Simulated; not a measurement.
# TiBr3: the cost of one run

Computed with an electronic-structure code (DFT PBE, scalar-relativistic, plane waves, PAW, unless a step's input says otherwise).

1 further run of the same task is left out (it didn't finish).

### 1 Starting point

The structure is cubic, space group Fm-3m (No. 225). The conventional cell has a = 8.166 Å, b = 8.166 Å, c = 8.166 Å, α = 90.00°, β = 90.00°, γ = 90.00°. Ti (site symmetry m-3m) has 8 Br at 3.54 Å as nearest neighbours. Br (site symmetry -43m) is surrounded by 4 Ti at 3.54 Å and 4 Br at 3.54 Å. Br (site symmetry m-3m) is surrounded by 8 Br at 3.54 Å.

As a file:

```cif
data_structure
_symmetry_space_group_name_H-M 'Fm-3m'
_symmetry_Int_Tables_number 225
_cell_length_a 8.1661
_cell_length_b 8.1661
_cell_length_c 8.1661
_cell_angle_alpha 90.000
_cell_angle_beta 90.000
_cell_angle_gamma 90.000
_cell_volume 544.56
loop_
_atom_site_label
_atom_site_type_symbol
_atom_site_symmetry_multiplicity
_atom_site_Wyckoff_symbol
_atom_site_fract_x
_atom_site_fract_y
_atom_site_fract_z
_atom_site_occupancy
Ti1 Ti 4 a 0.00000 0.00000 0.00000 1
Br1 Br 8 c 0.25000 0.75000 0.75000 1
Br2 Br 4 b 0.50000 0.00000 0.00000 1
```

The cell is invented: species swapped into a database cell of Li3Hg (Fm-3m, No. 225), with Br on the Li sites and Ti on the Hg sites. Its size is a rough estimate.

### 2 The guess as it stands, on a coarse mesh

The input, input.yaml:

```yaml
crystal:
  lattice:
    - [0.0, 4.08304746, 4.08304746]
    - [4.08304746, 0.0, 4.08304746]
    - [4.08304746, 4.08304746, 0.0]
  atoms:
    - { symbol: Ti, position: [0.0, 0.0, 0.0], spin: 1.0 }
    - { symbol: Br, position: [0.25, 0.25, 0.25] }
    - { symbol: Br, position: [0.75, 0.75, 0.75] }
    - { symbol: Br, position: [0.5, 0.5, 0.5] }
basis:
  ecutwfc: 420
kpoints:
  mp_grid: { grid: [4, 4, 4] }
hamiltonian:
  xc: pbe
scf:
  occupations: { method: gaussian, width: 0.1 }
  lower_state_search: "off"
output:
  forces: true
  stress: true
  eigenvalues: true
  populations: true
magnetization:
  spin_polarized: true
```

Command:

```bash
$ dft run input.yaml --threads 1 --pin off --max-ram 2048MiB --backend cpu --events-out ev --progress --plain --runs-dir out
```

Q: Estimate wall time and peak memory on 1 thread of Arm Neoverse V1, shared host.

About 7.5 s, with a peak of 0.37 GiB.
